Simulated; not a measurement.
# LuP2Au: the cost of one run

Method: DFT PBE, scalar-relativistic, plane waves, PAW.

### Step 1. The starting structure

Symmetry: Cmmm, No. 65, orthorhombic system. Conventional cell: a = 5.356 Å, b = 7.491 Å, c = 5.570 Å, α = 90.00°, β = 90.00°, γ = 90.00°. Lu (site symmetry mmm) has 6 P at 2.73 to 2.86 Å and 2 Au at 2.79 Å as nearest neighbours. P (site symmetry m2m) has 1 P at 2.04 Å and 3 Lu at 2.73 to 2.86 Å as nearest neighbours. Au (site symmetry mmm) is surrounded by 2 Lu at 2.79 Å.

Structure file:

```cif
data_structure
_symmetry_space_group_name_H-M 'P 1'
_symmetry_Int_Tables_number 1
_cell_length_a 4.6041
_cell_length_b 4.6041
_cell_length_c 5.5701
_cell_angle_alpha 90.000
_cell_angle_beta 90.000
_cell_angle_gamma 108.870
_cell_volume 111.73
loop_
_atom_site_label
_atom_site_type_symbol
_atom_site_fract_x
_atom_site_fract_y
_atom_site_fract_z
_atom_site_occupancy
Lu1 Lu 0.50000 0.50000 0.50000 1
P1 P 0.86407 0.13593 0.50000 1
P2 P 0.13593 0.86407 0.50000 1
Au1 Au 0.50000 0.50000 0.00000 1
```

It is the end of an earlier relaxation with the same method, from a database cell with other species swapped in; it needn't be the stable form of this composition. At a tolerance of 0.05 Å it has space group Cmmm (No. 65); it has 27.93 Å³/atom, an uncorrected energy of +0.03 eV/atom over the elements.

### Step 2. Electronic structure at the relaxed geometry

Contents of input.yaml:

```yaml
crystal:
  lattice:
    - [2.6778772745, -3.745250857, 0.0]
    - [2.6778772745, 3.745250857, 0.0]
    - [0.0, 0.0, 5.5700700483]
  atoms:
    - { symbol: Lu, position: [0.5, 0.5, 0.5] }
    - { symbol: P, position: [0.8640707105, 0.1359292895, 0.5] }
    - { symbol: P, position: [0.1359292895, 0.8640707105, 0.5] }
    - { symbol: Au, position: [0.5, 0.5, 0.0] }
basis:
  ecutwfc: 420
kpoints:
  mp_grid: { grid: [10, 10, 8] }
  band_path:
    path:
      - [[0.0, 0.0, 0.0], [-0.5, 0.5, 0.0], [-0.37780844, 0.62219156, 0.0]]
      - [[0.37780844, 0.37780844, 0.0], [0.0, 0.0, 0.0], [0.0, 0.0, 0.5], [0.37780844, 0.37780844, 0.5]]
      - [[-0.37780844, 0.62219156, 0.5], [-0.5, 0.5, 0.5], [-0.5, 0.5, 0.0]]
      - [[0.0, 0.0, 0.0], [0.0, 0.5, 0.0], [0.0, 0.5, 0.5], [0.0, 0.0, 0.5], [-0.5, 0.5, 0.5]]
    npoints: 14
hamiltonian:
  xc: pbe
scf:
  occupations: { method: gaussian, width: 0.1 }
  n_extra_bands: 10
output:
  forces: true
  stress: true
  eigenvalues: true
  populations: true
  dos: { projected: true, de: 0.02, nscf_kmesh: { grid: [12, 12, 10] } }
  bader: true
  write_density: true
  write_potential: true
  elf: true
  volumetric_format: npy
```

Command:

```sh
$ dft run input.yaml --threads 1 --pin off --max-ram 2560MiB --backend cpu --events-out ev --progress --plain --runs-dir out
```

Q: Estimate wall time and peak memory on 1 thread of Arm Neoverse V2, shared host.

About 1.9 min, with a peak of 0.91 GiB.
